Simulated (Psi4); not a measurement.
# UBP86/cc-pVDZ run of CHClGeNO (SMILES O=C=[N][GeH][Cl])

Aim: the vertical ionisation energy of CHClGeNO at UBP86/cc-pVDZ, from 2 runs. 

The calculation is run with Psi4 1.11.

## (1) The molecule

The species is CHClGeNO (6 atoms), meant as a doublet with charge 0. SMILES: `O=C=[N][GeH][Cl]`. Geometry: relaxed at PBE0-D4/def2-TZVP. This is one conformer, not always the lowest.

Bond lengths: O1–C2 1.162 Å, C2–N3 1.206 Å, N3–Ge4 1.830 Å, Ge4–Cl5 2.157 Å, Ge4–H6 1.549 Å. Angles: O1–C2–N3 176.3°, C2–N3–Ge4 138.6°, N3–Ge4–Cl5 107.6°, N3–Ge4–H6 105.4°, Cl5–Ge4–H6 108.2°.

## (2) A single-point energy at UBP86/cc-pVDZ

The input, job.in:

```
memory 1.6 GB

molecule {
  0 2
  O      0.024100    -1.617100    -2.245100
  C     -0.242900    -1.020000    -1.284700
  N     -0.575200    -0.454300    -0.273000
  Ge    -0.153300     1.067300     0.651100
  Cl     1.946900     0.976200     1.132800
  H     -0.957700     0.983900     1.972700
  symmetry c1
}

set globals {
  reference uks
  puream true
  scf_type pk
  dft_radial_points 99
  dft_spherical_points 590
  maxiter 100
}

E, wfn = energy("bp86/cc-pVDZ", return_wfn=True)
print_variables()
```

Launch:

```console
$ psi4 -n 1 job.in job.out
```

job.out:

```text
[...]
  Running in c1 symmetry.
[...]
  Nuclear repulsion =  387.020344748944240
[...]
  Multiplicity = 2
[...]
  Nalpha       = 36
  Nbeta        = 35
[...]
    Number of basis functions: 92
[...]
   @UKS iter   1: -2705.30470453042108   -2.55335e+00   1.43294e-02 ADIIS/DIIS
[...]
   @UKS iter  11: -2706.21534723998866   -1.94505e-08   9.82116e-07 DIIS
[...]
   @S^2 Observed:                7.514033237E-01
[...]
    Orbital Energies [Eh]
    ---------------------
    Alpha Occupied:
       1A   -397.279738     2A   -100.741533     3A    -49.283181
       4A    -43.897731     5A    -43.897124     6A    -43.896300
       7A    -18.848734     8A    -14.050759     9A    -10.052982
      10A     -9.191144    11A     -7.013326    12A     -7.006151
      13A     -7.005154    14A     -6.050456    15A     -4.267279
      16A     -4.266171    17A     -4.262896    18A     -1.171825
      19A     -1.169519    20A     -1.167126    21A     -1.166301
      22A     -1.165513    23A     -1.036921    24A     -0.871106
      25A     -0.759912    26A     -0.567371    27A     -0.463835
      28A     -0.432689    29A     -0.427232    30A     -0.417065
      31A     -0.363058    32A     -0.318625    33A     -0.302337
      34A     -0.291006    35A     -0.276606    36A     -0.211912
[...]
  @UKS Final Energy: -2706.21534723998866
   => Energetics <=
    Nuclear Repulsion Energy =            387.0203447489442397
    One-Electron Energy =               -4528.7027748202199291
    Two-Electron Energy =                1564.3329211990021577
    DFT Exchange-Correlation Energy =    -128.8658383677148720
    Empirical Dispersion Energy =           0.0000000000000000
    VV10 Nonlocal Energy =                  0.0000000000000000
    Total Energy =                      -2706.2153472399886596
  UHF NO Occupations:
  HONO-2 :   34  A 1.9999200
  HONO-1 :   35  A 1.9995175
[...]
 Multipole Moments:
 ------------------------------------------------------------------------------------
     Multipole            Electronic (a.u.)      Nuclear  (a.u.)        Total (a.u.)
 ------------------------------------------------------------------------------------
 L = 1.  Multiply by 2.5417464519 to convert [e a0] to [Debye]
 Dipole X            :         -2.0490724            1.5411181           -0.5079544
 Dipole Y            :          6.1594533           -5.7010329            0.4584204
 Dipole Z            :          3.4289010           -3.1724372            0.2564638
 Magnitude           :                                                    0.7307124
[...]
```

Wall time 47 s (1 thread of Intel Xeon at 2.60GHz (Ice Lake), shared host); peak memory 0.93 GiB.

## (3) The singlet cation, same level

The input, job.inp:

```
memory 1.6 GB

molecule m {
  1 1
  O      0.024100    -1.617100    -2.245100
  C     -0.242900    -1.020000    -1.284700
  N     -0.575200    -0.454300    -0.273000
  Ge    -0.153300     1.067300     0.651100
  Cl     1.946900     0.976200     1.132800
  H     -0.957700     0.983900     1.972700
  symmetry c1
}

set {
  basis cc-pVDZ
  reference rks
  puream true
  scf_type pk
  dft_radial_points 99
  dft_spherical_points 590
}

result, w = energy('bp86', return_wfn=True)
```

Launch:

```console
$ psi4 job.inp job.out -n 1
```

job.out:

```text
[...]
  Running in c1 symmetry.
[...]
  Nuclear repulsion =  387.020344748944240
[...]
  Multiplicity = 1
[...]
  Nalpha       = 35
  Nbeta        = 35
[...]
    Number of basis functions: 92
[...]
   @RKS iter   1: -2704.94733454162997   -2.19598e+00   1.46781e-02 DIIS/ADIIS
[...]
   @RKS iter  12: -2705.89335929459003   -2.73844e-08   6.92563e-07 DIIS
[...]
    Orbital Energies [Eh]
    ---------------------
    Doubly Occupied:
       1A   -397.542341     2A   -100.972606     3A    -49.544451
       4A    -44.159957     5A    -44.158024     6A    -44.157131
       7A    -19.066888     8A    -14.284666     9A    -10.270051
      10A     -9.420665    11A     -7.244113    12A     -7.235866
      13A     -7.233312    14A     -6.310668    15A     -4.529724
      16A     -4.525142    17A     -4.521650    18A     -1.430452
      19A     -1.429468    20A     -1.427075    21A     -1.424049
      22A     -1.423407    23A     -1.244472    24A     -1.096668
      25A     -0.980005    26A     -0.795444    27A     -0.666778
      28A     -0.646574    29A     -0.634587    30A     -0.632117
      31A     -0.582298    32A     -0.532721    33A     -0.514659
      34A     -0.503892    35A     -0.488404
[...]
  @RKS Final Energy: -2705.89335929459003
   => Energetics <=
    Nuclear Repulsion Energy =            387.0203447489442397
    One-Electron Energy =               -4511.9274205175552197
    Two-Electron Energy =                1547.5117016714170859
    DFT Exchange-Correlation Energy =    -128.4979851973958205
    Empirical Dispersion Energy =           0.0000000000000000
    VV10 Nonlocal Energy =                  0.0000000000000000
    Total Energy =                      -2705.8933592945900273
[...]
 Multipole Moments:
 ------------------------------------------------------------------------------------
     Multipole            Electronic (a.u.)      Nuclear  (a.u.)        Total (a.u.)
 ------------------------------------------------------------------------------------
 L = 1.  Multiply by 2.5417464519 to convert [e a0] to [Debye]
 Dipole X            :         -2.2816992            1.5411181           -0.7405812
 Dipole Y            :          6.3504736           -5.7010329            0.6494407
 Dipole Z            :          3.4321441           -3.1724372            0.2597069
 Magnitude           :                                                    1.0186665
[...]
```

Run time: 40 s. Hardware: 1 thread of Intel Xeon at 2.60GHz (Ice Lake), shared host; peak memory 0.92 GiB.

## (4) What came out

Level: UBP86/cc-pVDZ.

| quantity | value |
| --- | --- |
| doublet CHClGeNO: total energy | -2706.21535 Eh |
| doublet CHClGeNO: dipole moment | 1.86 D |
| doublet CHClGeNO: HOMO energy (highest over α and β) | -5.77 eV |
| doublet CHClGeNO: LUMO energy (lowest over α and β) | -4.74 eV |
| doublet CHClGeNO: ⟨S²⟩ | 0.751 |
| singlet cation: total energy | -2705.89336 Eh |
| singlet cation: HOMO energy | -13.29 eV |
| singlet cation: LUMO energy | -11.70 eV |
| singlet cation: HOMO–LUMO gap | 1.59 eV |
| vertical ionisation energy (to the singlet cation) | 8.762 eV |

Removing an electron at fixed nuclei costs 8.76 eV (845 kJ/mol). Only the singlet of the ionised species was computed; a triplet could lie lower.
